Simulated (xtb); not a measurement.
# GFN0-xTB run of C3H7AlBr− (SMILES C=C[CH]([AlH3-])Br)

Aim: the vertical singlet–triplet gap of C3H7AlBr− at GFN0-xTB, from 2 runs. 

The calculation is run with xtb 6.7.1.

1 further run of the same task is left out (set aside as unsound or not needed).

### Step 1. The structure to begin with

C3H7AlBr−: 12 atoms, total charge -1, spin state singlet. SMILES: `C=C[CH]([AlH3-])Br`. The shape comes from GFN2-xTB, which is rough for such elements, and wasn't checked as a minimum. This is one conformer, not always the lowest.

Bond lengths: C1–C2 1.332 Å, C2–C3 1.450 Å, C3–Al4 2.095 Å, C3–Br5 1.983 Å, C1–H6 1.079 Å, C1–H7 1.079 Å, C2–H8 1.086 Å, C3–H9 1.096 Å, Al4–H10 1.602 Å, Al4–H11 1.600 Å, Al4–H12 1.601 Å. Some angles: C1–C2–C3 124.5°, C2–C3–Al4 121.7°, C2–C3–Br5 111.0°, Al4–C3–Br5 87.4°, C1–C2–H8 119.1°, C3–C2–H8 116.2°, C2–C1–H6 121.5°, C2–C1–H7 122.1°, C2–C3–H9 111.8°, Al4–C3–H9 116.3°.

### Step 2. Energy and gradient at GFN0-xTB

input.inp reads:

```
$chrg -1
$spin 0
$end
```

start.xyz reads:

```xyz
12

C     -1.57152    -0.34786     1.54650
C     -1.08176    -0.38435     0.30852
C     -0.12687     0.56766    -0.22518
Al     1.78761    -0.02057    -0.83929
Br    -0.51426     0.97068    -2.12755
H     -1.33730     0.46036     2.22212
H     -2.17269    -1.14804     1.94860
H     -1.33073    -1.22352    -0.33358
H     -0.19917     1.54026     0.27559
H      2.44950    -0.45072     0.55435
H      1.62280    -1.24384    -1.85775
H      2.47438     1.27994    -1.47233
```

The run is started by

```console
$ xtb --gfn 0 --input input.inp --grad --parallel 1 -- start.xyz > xtb.out
```

Standard output:

```text
* xtb version 6.7.1
   ID    Z sym.   atoms
    1    6 C      1-3
    2   13 Al     4
    3   35 Br     5
    4    1 H      6-12

           -------------------------------------------------
          |                Calculation Setup                |
           -------------------------------------------------

          program call               : xtb --gfn 0 --input input.inp --grad --parallel 1 -- start.xyz
          coordinate file            : start.xyz
          omp threads                :                     1

           -------------------------------------------------
          |                 G F N 0 - x T B                 |
           -------------------------------------------------

      * Hamiltonian:
        H0-scaling (s, p, d)           2.000000    2.486800    2.270000
        zeta-weighting                 1.000000
      * Dispersion:
        s8                             2.850000
        a1                             0.800000
        a2                             4.600000
        s9                             0.000000
      * Repulsion:
        kExp                           1.500000
        rExp                           1.000000
      * Coulomb:
        alpha                          0.000000
        third order                    atomic
        anisotropic                    false
      * Polar bond correction:
        rad-shift                      0.053700
        strength                      -0.012900
        en-exp                         3.484700
        en-scale                       0.509700

          ...................................................
          :                      SETUP                      :
          :.................................................:
          :  # basis functions                  46          :
          :  # atomic orbitals                  44          :
          :  # shells                           26          :
          :  # electrons                        30          :
          :  electronic temp.          300.0000000     K    :
          :  accuracy                    1.0000000          :
          :  -> integral cutoff          0.2500000E+02      :
          :  -> integral neglect         0.1000000E-07      :
          ...................................................
  Checking positiv definite overlap ...  done.

         #    Occupation            Energy/Eh            Energy/eV
      -------------------------------------------------------------
         1        2.0000           -0.7339282             -19.9712
       ...           ...                  ...                  ...
         9        2.0000           -0.5110442             -13.9062
        10        2.0000           -0.4925824             -13.4038
        11        2.0000           -0.4788993             -13.0315
        12        2.0000           -0.4727796             -12.8650
        13        2.0000           -0.4282424             -11.6531
        14        2.0000           -0.4161526             -11.3241
        15        2.0000           -0.3909895             -10.6394 (HOMO)
        16                         -0.2687959              -7.3143 (LUMO)
        17                         -0.2328410              -6.3359
        18                         -0.1693623              -4.6086
        19                         -0.1572123              -4.2780
        20                         -0.1374760              -3.7409
       ...                                ...                  ...
        44                          1.6860596              45.8800
      -------------------------------------------------------------
                  HL-Gap            0.1221937 Eh            3.3251 eV
             Fermi-level            0.0000000 Eh            0.0000 eV

 EHT (total)                   0 d,  0 h,  0 min,  0.002 sec
 EHT setup                      ...        0 min,  0.000 sec (  2.125%)
 Coordination number            ...        0 min,  0.000 sec (  1.052%)
 EEQ model density              ...        0 min,  0.000 sec (  1.185%)
 D4 Dispersion                  ...        0 min,  0.000 sec (  7.007%)
 Integral evaluation            ...        0 min,  0.001 sec ( 29.782%)
 Cholesky factorization         ...        0 min,  0.000 sec (  1.236%)
 Zeroth order Hamiltonian       ...        0 min,  0.000 sec ( 12.618%)
 Gradient calculation           ...        0 min,  0.001 sec ( 42.869%)

         :::::::::::::::::::::::::::::::::::::::::::::::::::::
         ::                     SUMMARY                     ::
         :::::::::::::::::::::::::::::::::::::::::::::::::::::
         :: total energy             -16.761490241910 Eh    ::
         :: gradient norm              0.033693564945 Eh/a0 ::
         :: HOMO-LUMO gap              3.325058492471 eV    ::
         ::.................................................::
         :: H0 energy                -15.733864743635 Eh    ::
         :: repulsion energy           0.165924566916 Eh    ::
         :: electrostat energy        -1.189592410873 Eh    ::
         :: -> Gsolv                   0.000000000000 Eh    ::
         ::    -> Gsasa                0.000000000000 Eh    ::
         ::    -> Gshift               0.000000000000 Eh    ::
         :: dispersion energy         -0.003957654318 Eh    ::
         :: short-range corr.          0.000000000000 Eh    ::
         :: add. restraining           0.000000000000 Eh    ::
         :: total charge              -1.000000000000 e     ::
         :::::::::::::::::::::::::::::::::::::::::::::::::::::

           -------------------------------------------------
          |                Property Printout                |
           -------------------------------------------------

    * Orbital Energies and Occupations

         #    Occupation            Energy/Eh            Energy/eV
      -------------------------------------------------------------
         1        2.0000           -0.7339282             -19.9712
       ...           ...                  ...                  ...
         3        2.0000           -0.6068136             -16.5122
         4        2.0000           -0.5901932             -16.0600
         5        2.0000           -0.5444103             -14.8142
         6        2.0000           -0.5313535             -14.4589
         7        2.0000           -0.5159377             -14.0394
         8        2.0000           -0.5144955             -14.0001
         9        2.0000           -0.5110442             -13.9062
        10        2.0000           -0.4925824             -13.4038
        11        2.0000           -0.4788993             -13.0315
        12        2.0000           -0.4727796             -12.8650
        13        2.0000           -0.4282424             -11.6531
        14        2.0000           -0.4161526             -11.3241
        15        2.0000           -0.3909895             -10.6394 (HOMO)
        16                         -0.2687959              -7.3143 (LUMO)
        17                         -0.2328410              -6.3359
        18                         -0.1693623              -4.6086
        19                         -0.1572123              -4.2780
        20                         -0.1374760              -3.7409
        21                         -0.1294882              -3.5236
        22                         -0.1242954              -3.3822
        23                         -0.1011493              -2.7524
        24                         -0.0982381              -2.6732
        25                         -0.0878628              -2.3909
        26                         -0.0831001              -2.2613
       ...                                ...                  ...
        44                          1.6860596              45.8800
      -------------------------------------------------------------
                  HL-Gap            0.1221937 Eh            3.3251 eV
             Fermi-level            0.0000000 Eh            0.0000 eV

     #   Z          covCN         q      C6AA      α(0)
     1   6 C        2.839    -0.434    43.242    10.742
     2   6 C        2.968    -0.080    31.598     9.192
     3   6 C        3.635    -0.089    25.219     7.304
     4  13 Al       4.027     0.242   141.543    23.167
     5  35 Br       1.602    -0.390   191.571    22.331
     6   1 H        0.926     0.073     2.051     2.239
     7   1 H        0.926     0.054     2.269     2.355
     8   1 H        0.925     0.033     2.547     2.496
     9   1 H        0.925     0.019     2.742     2.590
    10   1 H        0.866    -0.154     7.937     4.412
    11   1 H        0.866    -0.133     6.899     4.114
    12   1 H        0.866    -0.141     7.290     4.229

 Mol. C6AA /au·bohr⁶  :       3252.058448
 Mol. C8AA /au·bohr⁸  :     134588.848152
 Mol. α(0) /au        :         95.171084

Wiberg/Mayer (AO) data.
largest (>0.10) Wiberg bond orders for each atom

 ---------------------------------------------------------------------------
     #   Z sym  total        # sym  WBO       # sym  WBO       # sym  WBO
 ---------------------------------------------------------------------------
     1   6 C    3.962 --     2 C    1.854     7 H    0.979     6 H    0.977
     2   6 C    3.982 --     1 C    1.854     3 C    1.131     8 H    0.962
     3   6 C    3.748 --     2 C    1.131     5 Br   1.020     9 H    0.944
                             4 Al   0.555
     4  13 Al   3.424 --    11 H    0.882    12 H    0.882    10 H    0.871
                             3 C    0.555     5 Br   0.176
     5  35 Br   1.316 --     3 C    1.020     4 Al   0.176
     6   1 H    0.985 --     1 C    0.977
     7   1 H    0.988 --     1 C    0.979
     8   1 H    0.983 --     2 C    0.962
     9   1 H    0.992 --     3 C    0.944
    10   1 H    0.881 --     4 Al   0.871
    11   1 H    0.883 --     4 Al   0.882
    12   1 H    0.881 --     4 Al   0.882
 ---------------------------------------------------------------------------

Topologies differ in total number of bonds
Writing topology from bond orders to xtbtopo.mol

 dipole moment from electron density (au)
     X       Y       Z
  -2.6831   0.1227   1.1023  total (Debye):    7.379

           -------------------------------------------------
          | TOTAL ENERGY              -16.761490241910 Eh   |
          | GRADIENT NORM               0.033693564945 Eh/α |
          | HOMO-LUMO GAP               3.325058492471 eV   |
           -------------------------------------------------

------------------------------------------------------------------------
------------------------------------------------------------------------
 total:
 * wall-time:     0 d,  0 h,  0 min,  0.010 sec
 *  cpu-time:     0 d,  0 h,  0 min,  0.010 sec
 * ratio c/w:     1.000 speedup
 SCF:
 * wall-time:     0 d,  0 h,  0 min,  0.003 sec
 *  cpu-time:     0 d,  0 h,  0 min,  0.003 sec
 * ratio c/w:     1.000 speedup
```

Standard error:

```text
normal termination of xtb
```

It took 0.025 s on 1 thread of AMD EPYC 9R45 (Zen 5), shared host.

(Continued in part 2 of 2.)
